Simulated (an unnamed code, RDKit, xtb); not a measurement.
**C4H6N2Si: ranking a sample of isomers**

Which of a sample of isomers of C4H6N2Si is the most stable in the gas at 298.15 K, and what are its properties? The sample is small against all isomers, and the most stable one of this formula need not be in it.

Plan: many cheap relaxations first (GFN2-xTB), then density-functional screening, relaxation at B3LYP/def2-SVP, vibrations (at GFN2-xTB) and a final energy. The numbers are computed, not measured.

## 1. Candidates

Isomers were taken from a list of plausible structures; this is a sample, not all of them. That gives 10 candidates.

```csv
label,SMILES,spin
c089,[SiH3]c1ccncn1,singlet
c327,C[Si@H](C#N)CC#N,singlet
c429,C#C[Si@H](C#N)NC,singlet
c449,N#CC1=N[SiH2]CC1,singlet
c542,[SiH3]c1cccnn1,singlet
c715,C=N[SiH2]/C=C/C#N,singlet
c716,N#CCC#C[SiH2]N,singlet
c788,C=C(C#N)/C=N/[SiH3],singlet
c843,C#C[Si@H](N)CC#N,singlet
c949,C=C=C(C#N)[SiH2]N,singlet
```

Candidates are built by distance geometry, with a force field where one applies, in up to four conformers (letters a to d).

## 2. First filter: tight binding

All 19 starts are relaxed the same way. One of them, c542a (taken from a list of plausible isomers, embedded by distance geometry and MMFF94), in full:

File start.xyz:

```xyz
13
c542a
C      0.446057    -0.828961    -0.737564
C     -0.110598    -1.328491    -1.948234
C      0.756862    -1.936838    -2.878284
C      2.085385    -1.970855    -2.571205
N      2.652891    -1.539383    -1.430794
N      1.785918    -0.929554    -0.534839
Si    -0.518046     0.021866     0.577979
H     -1.977654     0.038663     0.173607
H     -0.068906     1.347299     0.820945
H     -0.417615    -0.781437     1.850684
H     -1.099853    -1.264992    -2.154241
H      0.378616    -2.287403    -3.818299
H      2.826866    -2.492379    -3.247154
```

Run with:

```
$ xtb start.xyz --gfn 2 --opt
```

What it wrote:

```text
* xtb version 6.7.1
   ID    Z sym.   atoms
    1    6 C      1-4
    2    7 N      5, 6
    3   14 Si     7
    4    1 H      8-13

           -------------------------------------------------
          |                Calculation Setup                |
           -------------------------------------------------

          program call               : xtb start.xyz --gfn 2 --opt
          coordinate file            : start.xyz
          omp threads                :                     4

           -------------------------------------------------
          |                 G F N 2 - x T B                 |
           -------------------------------------------------

      * Hamiltonian:
        H0-scaling (s, p, d)           1.850000    2.230000    2.230000
        zeta-weighting                 0.500000
      * Dispersion:
        s8                             2.700000
        a1                             0.520000
        a2                             5.000000
        s9                             5.000000
      * Repulsion:
        kExp                           1.500000    1.000000
        rExp                           1.000000
      * Coulomb:
        alpha                          2.000000
        third order                    shell-resolved
        anisotropic                    true
        a3                             3.000000
        a5                             4.000000
        cn-shift                       1.200000
        cn-exp                         4.000000
        max-rad                        5.000000

          ...................................................
          :                      SETUP                      :
          :.................................................:
          :  # basis functions                  40          :
          :  # atomic orbitals                  39          :
          :  # shells                           21          :
          :  # electrons                        36          :
          :  max. iterations                   250          :
          :  Hamiltonian                  GFN2-xTB          :
          :  restarted?                      false          :
          :  GBSA solvation                  false          :
          :  PC potential                    false          :
          :  electronic temp.          300.0000000     K    :
          :  accuracy                    1.0000000          :
          :  -> integral cutoff          0.2500000E+02      :
          :  -> integral neglect         0.1000000E-07      :
          :  -> SCF convergence          0.1000000E-05 Eh   :
          :  -> wf. convergence          0.1000000E-03 e    :
          :  Broyden damping             0.4000000          :
          :  net charge                          0          :
          :  unpaired electrons                  0          :
          ...................................................

[... 7 lines left out ...]
   *** convergence criteria satisfied after 13 iterations ***
[... 28 lines left out ...]
         :: total energy             -19.122451038579 Eh    ::
[... 32 lines left out ...]
          :   energy convergence         0.5000000E-05 Eh   :
          :   grad. convergence          0.1000000E-02 Eh/α :
[... 26 lines left out ...]
 * total energy  :   -19.1224510 Eh     change       -0.1297877E-09 Eh
[... 16 lines left out ...]
 * total energy  :   -19.1398034 Eh     change       -0.1735240E-01 Eh
[... 16 lines left out ...]
 * total energy  :   -19.1422605 Eh     change       -0.2457064E-02 Eh
[... 18 lines left out ...]
 * total energy  :   -19.1423917 Eh     change       -0.1312025E-03 Eh
[... 18 lines left out ...]
 * total energy  :   -19.1424232 Eh     change       -0.3147605E-04 Eh
[... 18 lines left out ...]
 * total energy  :   -19.1424337 Eh     change       -0.1052037E-04 Eh
[... 17 lines left out ...]
 * total energy  :   -19.1424362 Eh     change       -0.2494493E-05 Eh
[... 4 lines left out ...]
   *** GEOMETRY OPTIMIZATION CONVERGED AFTER 7 ITERATIONS ***
[... 2 lines left out ...]
 total energy gain   :        -0.0199852 Eh      -12.5409 kcal/mol
[... 15 lines left out ...]
 final structure:
[... 40 lines left out ...]
          |                Final Singlepoint                |
[... 18 lines left out ...]
          :  -> SCF convergence          0.1000000E-05 Eh   :
          :  -> wf. convergence          0.1000000E-03 e    :
[... 10 lines left out ...]
   *** convergence criteria satisfied after 3 iterations ***
[... 28 lines left out ...]
         :: total energy             -19.142436198753 Eh    ::
[... 60 lines left out ...]
     6   7      3.074 --     1      1.477     5      1.389     3      0.110
     7  14      3.608 --     9      0.900    10      0.900     8      0.899
                             1      0.851
     8   1      0.991 --     7      0.899
     9   1      0.994 --     7      0.900
    10   1      0.994 --     7      0.900
    11   1      0.999 --     2      0.971
    12   1      0.999 --     3      0.968
    13   1      0.997 --     4      0.963
 ---------------------------------------------------------------------------

Topologies differ in total number of bonds
Writing topology from bond orders to xtbtopo.mol

molecular dipole:
                 x           y           z       tot (Debye)
 q only:       -0.801       0.120      -0.031
   full:       -1.114      -0.144      -0.678       3.335
molecular quadrupole (traceless):
                xx          xy          yy          xz          yz          zz
 q only:       -4.506       1.488       0.297      -0.145       2.348       4.209
  q+dip:       -9.302       2.649       0.905       0.249       5.559       8.396
   full:      -10.633       2.720       2.444      -0.765       4.649       8.188

           -------------------------------------------------
          |                Geometry Summary                 |
           -------------------------------------------------

      molecular mass/u    :      110.1894932
   center of mass at/Å    :        0.7620325      -1.0256945      -1.0417640
  moments of inertia/u·Å² :        0.8820977E+02   0.3216889E+03   0.4039996E+03
rotational constants/cm⁻¹ :        0.1911085E+00   0.5240352E-01   0.4172686E-01

 * 12 selected distances

     #   Z          #   Z                                           value/Å
     1   6          2   6                                         1.3994131
     2   6          3   6                                         1.3789600
     3   6          4   6                                         1.3939266
     4   6          5   7                                         1.3187748
     1   6          6   7                                         1.3269572
     5   7          6   7                                         1.2986171
     7  14          8   1                                         1.4678292 (max)
     7  14          9   1                                         1.4598583
     7  14         10   1                                         1.4599690
     2   6         11   1                                         1.0805993
     3   6         12   1                                         1.0803805 (min)
     4   6         13   1                                         1.0812647

 * 5 distinct bonds (by element types)

   Z      Z             #   av. dist./Å        max./Å        min./Å
   1 H    6 C           3     1.0807482     1.0812647     1.0803805
   6 C    6 C           3     1.3907666     1.3994131     1.3789600
   6 C    7 N           2     1.3228660     1.3269572     1.3187748
   7 N    7 N           1     1.2986171     1.2986171     1.2986171
   1 H   14 Si          3     1.4625522     1.4678292     1.4598583

optimized geometry written to: xtbopt.xyz

           -------------------------------------------------
          | TOTAL ENERGY              -19.142436198753 Eh   |
          | GRADIENT NORM               0.000403097044 Eh/α |
          | HOMO-LUMO GAP               2.076545891010 eV   |
           -------------------------------------------------

------------------------------------------------------------------------
------------------------------------------------------------------------
 total:
```

Hardware: 4 threads of Arm Neoverse V1, shared host.

## 3. Distinct minima at GFN2-xTB

19 of the 19 relaxations converged. 19 distinct structures remain:

```csv
label,start,SMILES after,spin,energy (kcal/mol)
c089a,drawn,[SiH3]c1ccncn1,singlet,0.0
c449a,drawn,N#CC1=N[SiH2]CC1,singlet,15.7
c542a,drawn,[SiH3]c1cccnn1,singlet,19.3
c788a,drawn,C=C(C#N)/C=N/[SiH3],singlet,32.1
c788b,drawn,C=C(C#N)/C=N/[SiH3],singlet,32.8
c716a,drawn,N#CCC#C[SiH2]N,singlet,44.0
c716b,drawn,N#CCC#C[SiH2]N,singlet,44.2
c949a,drawn,C=C=C(C#N)[SiH2]N,singlet,45.4
c715a,drawn,C=N[SiH2]/C=C/C#N,singlet,46.0
c327a,drawn,C[Si@H](C#N)CC#N,singlet,48.7
c327b,drawn,C[Si@H](C#N)CC#N,singlet,49.5
c327c,drawn,C[Si@H](C#N)CC#N,singlet,49.7
c843d,drawn,C#C[Si@H](N)CC#N,singlet,50.9
c843c,drawn,C#C[Si@H](N)CC#N,singlet,51.2
c843a,drawn,C#C[Si@H](N)CC#N,singlet,51.9
c843b,drawn,C#C[Si@H](N)CC#N,singlet,52.0
c429c,drawn,C#C[Si@H](C#N)NC,singlet,59.6
c429a,drawn,C#C[Si@H](C#N)NC,singlet,59.9
c429b,drawn,C#C[Si@H](C#N)NC,singlet,60.1
```

## 4. Screening with a density functional

A choice of the minima (the low ones first, few conformers of a pattern, up to a cap) and the lowest that fell apart get a single point at r2SCAN-D4/def2-SVP on the tight-binding geometry, and one at HF/STO-3G for comparison. The lowest singlets are also tried as triplets at the same geometry (label ending in t). The first, c089a:

File input.yaml:

```yaml
crystal:
  periodic: [false, false, false]
  atoms:
    - {symbol: C, position_ang: [0.386289, -0.951134, -0.882615]}
    - {symbol: C, position_ang: [-0.135667, -1.106618, -2.164395]}
    - {symbol: C, position_ang: [0.713447, -1.601063, -3.141040]}
    - {symbol: C, position_ang: [2.377476, -1.734826, -1.637056]}
    - {symbol: N, position_ang: [1.973471, -1.917050, -2.882020]}
    - {symbol: N, position_ang: [1.656369, -1.273752, -0.635802]}
    - {symbol: Si, position_ang: [-0.572139, -0.295502, 0.616695]}
    - {symbol: H, position_ang: [-1.935771, -0.000716, 0.166026]}
    - {symbol: H, position_ang: [0.093231, 0.917678, 1.083898]}
    - {symbol: H, position_ang: [-0.577389, -1.335510, 1.641836]}
    - {symbol: H, position_ang: [-1.160929, -0.850371, -2.380448]}
    - {symbol: H, position_ang: [0.387926, -1.753296, -4.163261]}
    - {symbol: H, position_ang: [3.407416, -1.991276, -1.419390]}
basis:
  gaussian: {orbitals: def2-SVP}
magnetization: {spin_polarized: false}
hamiltonian: {xc: r2scan, dispersion: d4}
scf: {lower_state_search: "off"}
```

Run with:

```
$ dft run input.yaml --threads 4 --pin off --max-ram 7830MiB --events-out events.jsonl --progress --plain --runs-dir runs
```

What it wrote:

```text
Warning: RAYON_NUM_THREADS=4 ignored (pool sized by the plan → 4); use --threads N
Functional definition: r2SCAN
  name "r2SCAN"
  parameter k0 = 0.174
  parameter k1 = 0.065
  parameter a1 = 4.9479
  exchange = r2scan_x(k0 = k0, k1 = k1, a1 = a1)
  correlation = r2scan_c
these checks for a lower state are left out or cut short: stability, starts, cluster_reference, orbital_swaps, neighbouring_geometries, increment
1520 factors; their error is unknown
mean field evaluation 1: about -15083.7948 eV, gradient 4.9e1 eV
mean field evaluation 2: about -15080.1862 eV, gradient 6.3e1 eV
mean field evaluation 4: about -15089.8838 eV, gradient 5.8e0 eV
mean field evaluation 8: about -15089.9669 eV, gradient 2.1e-1 eV
mean field evaluation 16: about -15089.8512 eV, gradient 2.9e-4 eV
mean field -15089.85117402 eV, -554.5418023767 hartree, gradient 6.3e-6 eV, S^2 0.000000; 0 other end points of the search recorded, 0 dependent functions left out
reference -15089.85118494 eV, -554.5418027781 hartree; 29, 29 occupied and 103, 103 virtual orbitals, 1520 factors
Total energy: -15089.94388132 eV, -554.5452093073 hartree
Checks for a lower state left out: stability, starts, cluster_reference, orbital_swaps, neighbouring_geometries, increment
```

It took 1.6 s on 4 threads of Arm Neoverse V1, shared host; peak memory 0.17 GiB.

Relative energies in kcal/mol, each column from its lowest structure that stays in one piece:

```csv
label,SMILES,spin,GFN2-xTB,HF/STO-3G,r2SCAN-D4/def2-SVP
c089a,[SiH3]c1ccncn1,singlet,0.0,19.7,0.0
c449a,N#CC1=N[SiH2]CC1,singlet,15.7,0.0,3.7
c542a,[SiH3]c1cccnn1,singlet,19.3,36.3,23.0
c788a,C=C(C#N)/C=N/[SiH3],singlet,32.1,55.8,27.4
c089at,[SiH3]c1ccncn1,triplet,–,–,73.3
c449at,N#CC1=N[SiH2]CC1,triplet,–,–,78.9
c542at,[SiH3]c1cccnn1,triplet,–,–,79.3
```

## 5. Third filter: density-functional geometries

3 candidates are relaxed at B3LYP/def2-SVP (chosen among the lowest in one piece). The first, c089a:

File input.yaml:

```yaml
crystal:
  periodic: [false, false, false]
  atoms:
    - symbol: C
      position_ang: [0.386289, -0.951134, -0.882615]
    - symbol: C
      position_ang: [-0.135667, -1.106618, -2.164395]
    - symbol: C
      position_ang: [0.713447, -1.601063, -3.141040]
    - symbol: C
      position_ang: [2.377476, -1.734826, -1.637056]
    - symbol: "N"
      position_ang: [1.973471, -1.917050, -2.882020]
    - symbol: "N"
      position_ang: [1.656369, -1.273752, -0.635802]
    - symbol: Si
      position_ang: [-0.572139, -0.295502, 0.616695]
    - symbol: H
      position_ang: [-1.935771, -0.000716, 0.166026]
    - symbol: H
      position_ang: [0.093231, 0.917678, 1.083898]
    - symbol: H
      position_ang: [-0.577389, -1.335510, 1.641836]
    - symbol: H
      position_ang: [-1.160929, -0.850371, -2.380448]
    - symbol: H
      position_ang: [0.387926, -1.753296, -4.163261]
    - symbol: H
      position_ang: [3.407416, -1.991276, -1.419390]
basis:
  gaussian: {orbitals: def2-SVP}
hamiltonian: {xc: {name: B3LYP}}
scf: {lower_state_search: "off"}
relax: {f_tol: 0.006}
```

Run with:

```
$ dft run input.yaml --threads 4 --pin off --max-ram 7830MiB --events-out events.jsonl --progress --plain --runs-dir runs
```

What it wrote:

```text
Warning: RAYON_NUM_THREADS=4 ignored (pool sized by the plan → 4); use --threads N
The last accepted step is kept in runs//last_step.txt (removed where the run ends without a failure and the disk answers)
Functional definition: B3LYP
  name "B3LYP"
  parameter a0 = 0.2
  parameter ax = 0.72
  parameter ac = 0.81
  exchange = (1 - a0 - ax)*slater_x + ax*b88_x + a0*exact_x
  correlation = (1 - ac)*vwn_rpa_c + ac*lyp_c
these checks for a lower state are left out or cut short: stability, starts, cluster_reference, orbital_swaps, neighbouring_geometries, increment
1497 factors; integrals over basis functions are off by at most 5.2e-4 eV
mean field evaluation 1: about -15089.3948 eV, gradient 4.9e1 eV
mean field evaluation 2: about -15087.5107 eV, gradient 5.8e1 eV
mean field evaluation 4: about -15095.2699 eV, gradient 4.3e0 eV
mean field evaluation 8: about -15095.3647 eV, gradient 8.9e-2 eV
mean field evaluation 16: about -15095.3647 eV, gradient 3.5e-5 eV
mean field -15095.36467263 eV, -554.7444197134 hartree, gradient 4.3e-6 eV, S^2 0.000000; 0 other end points of the search recorded, 0 dependent functions left out
the calculation of the forces begins
reference -15095.36494604 eV, -554.7444297610 hartree; 29, 29 occupied and 103, 103 virtual orbitals, 1497 factors
relax step   1: F+E_penalty+E_count = -15095.36467263 eV  Δ(F+E_penalty+E_count) = +0.000e0 eV  max|allowed force component| = 8.352e-1 eV/Å  Δτ_max = 0.0000 Å  (16 SCF iters, accepted)
these checks for a lower state are left out or cut short: stability, starts, cluster_reference, orbital_swaps, neighbouring_geometries, increment
1497 factors; integrals over basis functions are off by at most 5.7e-4 eV
mean field -15095.43162510 eV, -554.7468801712 hartree, gradient 2.0e-6 eV, S^2 0.000000; 0 other end points of the search recorded, 0 dependent functions left out
the calculation of the forces begins
reference -15095.43190228 eV, -554.7468903575 hartree; 29, 29 occupied and 103, 103 virtual orbitals, 1497 factors
relax step   2: F+E_penalty+E_count = -15095.43162510 eV  Δ(F+E_penalty+E_count) = -6.695e-2 eV  max|allowed force component| = 3.002e-1 eV/Å  Δτ_max = 0.0609 Å  (22 SCF iters, accepted)
these checks for a lower state are left out or cut short: stability, starts, cluster_reference, orbital_swaps, neighbouring_geometries, increment
1497 factors; integrals over basis functions are off by at most 5.8e-4 eV
mean field evaluation 32: about -15095.4366 eV, gradient 2.3e-6 eV
mean field -15095.43661115 eV, -554.7470634054 hartree, gradient 2.3e-6 eV, S^2 0.000000; 0 other end points of the search recorded, 0 dependent functions left out
the calculation of the forces begins
reference -15095.43688880 eV, -554.7470736090 hartree; 29, 29 occupied and 103, 103 virtual orbitals, 1497 factors
relax step   3: F+E_penalty+E_count = -15095.43661115 eV  Δ(F+E_penalty+E_count) = -4.986e-3 eV  max|allowed force component| = 5.133e-2 eV/Å  Δτ_max = 0.0121 Å  (22 SCF iters, accepted)
[... 5 lines left out ...]
relax step   4: F+E_penalty+E_count = -15095.43676684 eV  Δ(F+E_penalty+E_count) = -1.557e-4 eV  max|allowed force component| = 2.607e-2 eV/Å  Δτ_max = 0.0024 Å  (15 SCF iters, accepted)
[... 5 lines left out ...]
relax step   5: F+E_penalty+E_count = -15095.43680361 eV  Δ(F+E_penalty+E_count) = -3.677e-5 eV  max|allowed force component| = 1.381e-2 eV/Å  Δτ_max = 0.0023 Å  (15 SCF iters, accepted)
these checks for a lower state are left out or cut short: stability, starts, cluster_reference, orbital_swaps, neighbouring_geometries, increment
1497 factors; integrals over basis functions are off by at most 5.8e-4 eV
mean field -15095.43681409 eV, -554.7470708631 hartree, gradient 1.8e-6 eV, S^2 0.000000; 0 other end points of the search recorded, 0 dependent functions left out
the calculation of the forces begins
reference -15095.43709174 eV, -554.7470810668 hartree; 29, 29 occupied and 103, 103 virtual orbitals, 1497 factors
relax step   6: F+E_penalty+E_count = -15095.43681409 eV  Δ(F+E_penalty+E_count) = -1.048e-5 eV  max|allowed force component| = 4.126e-3 eV/Å  Δτ_max = 0.0019 Å  (14 SCF iters, accepted)
Total energy: -15095.43709174 eV, -554.7470810668 hartree
Atom 0 at     0.393032    -0.952987    -0.883662 Å, force     0.004126    -0.001857    -0.002874 eV/Å
Atom 1 at    -0.135206    -1.109493    -2.173012 Å, force     0.000117     0.000246     0.001447 eV/Å
Atom 2 at     0.720870    -1.608252    -3.159267 Å, force     0.000583     0.000259     0.001433 eV/Å
Atom 3 at     2.402868    -1.744110    -1.646030 Å, force    -0.000274    -0.000350    -0.000903 eV/Å
Atom 4 at     1.990193    -1.927608    -2.903657 Å, force    -0.001041     0.000217    -0.000747 eV/Å
Atom 5 at     1.677511    -1.277469    -0.630576 Å, force    -0.002327     0.001382     0.001979 eV/Å
Atom 6 at    -0.578973    -0.293910     0.613520 Å, force     0.000428    -0.000337    -0.000624 eV/Å
Atom 7 at    -1.976722     0.020134     0.194085 Å, force    -0.000297     0.000230    -0.000070 eV/Å
Atom 8 at     0.076828     0.940806     1.125954 Å, force     0.000173     0.000194     0.000114 eV/Å
Atom 9 at    -0.600312    -1.327642     1.684967 Å, force    -0.000206    -0.000303     0.000249 eV/Å
Atom 10 at    -1.172104    -0.854028    -2.403756 Å, force    -0.000578     0.000111    -0.000078 eV/Å
Atom 11 at     0.369566    -1.754244    -4.188410 Å, force    -0.000252    -0.000242    -0.000736 eV/Å
Atom 12 at     3.446179    -2.004632    -1.427728 Å, force    -0.000452     0.000450     0.000811 eV/Å
Dipole moment:    -0.373653     0.084841    -0.112707 e Å
Checks for a lower state left out: stability, starts, cluster_reference, orbital_swaps, neighbouring_geometries, increment
```

It took 11 s on 4 threads of Arm Neoverse V1, shared host; peak memory 0.34 GiB.

Energy change by step (eV): 0.0000, -0.0670, -0.0719, -0.0721, -0.0721, -0.0721.

After the run. Bond lengths: C1–C2 1.402 Å, C2–C3 1.398 Å, C3–N5 1.334 Å, C4–N5 1.336 Å, C1–N6 1.349 Å, C4–N6 1.332 Å, C1–Si7 1.903 Å, Si7–H8 1.493 Å, Si7–H9 1.489 Å, Si7–H10 1.489 Å, C2–H11 1.093 Å, C3–H12 1.097 Å, C4–H13 1.097 Å. Some angles: C1–C2–C3 117.2°, C2–C1–N6 120.3°, C2–C1–Si7 124.7°, N6–C1–Si7 115.0°, C2–C3–N5 122.2°, C3–N5–C4 116.2°, N5–C4–N6 126.7°, C1–N6–C4 117.4°, C1–C2–H11 121.7°, C3–C2–H11 121.0°.

[end of part 1 of 2]
